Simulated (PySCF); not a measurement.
# C7H6FS radical: open-shell or spin-flip excitations

Programs: PySCF 2.14.0, with routines of our own; each step states its level. All values are computed. Atoms count from 0.

### 1 The starting structure

15 atoms, charge 0, multiplicity 2; geometry from: GFN2-xTB.

### 2 Open-shell or spin-flip excitations: unrestricted TDDFT PBE0/def2-SVP

Job settings and geometry (Å):

```
{"job": {"kind": "uabs", "xc": "PBE0", "basis": "def2-SVP", "nstates": 10, "tda": false}, "charge": 0, "multiplicity": 2}
F      2.595222     1.542983    -0.396110
C      2.217382     0.318549     0.085198
C      0.731972     0.114804     0.023593
C     -0.120276     1.094824    -0.475636
C     -1.480854     0.880701    -0.520047
C     -2.019128    -0.328801    -0.064414
S     -3.714688    -0.604873    -0.120137
C     -1.158348    -1.315061     0.438565
C      0.197759    -1.090591     0.480303
H      2.575803     0.260416     1.120836
H      2.739342    -0.434538    -0.518854
H      0.291726     2.027683    -0.829007
H     -2.144126     1.639924    -0.905059
H     -1.575127    -2.246628     0.789580
H      0.858927    -1.851402     0.869279
```

Level: unrestricted TDDFT PBE0/def2-SVP, vertical, gas phase, core orbitals frozen in the response.

Launch:

```
OMP_NUM_THREADS=1 python excited_run.py task.json out
```

This one command runs all jobs of the session in turn.

**Question.** How long does this first job take on 1 thread of Arm Neoverse N1, shared host, and how much memory does it need?

About 2.1 min, with a peak of 0.63 GiB.
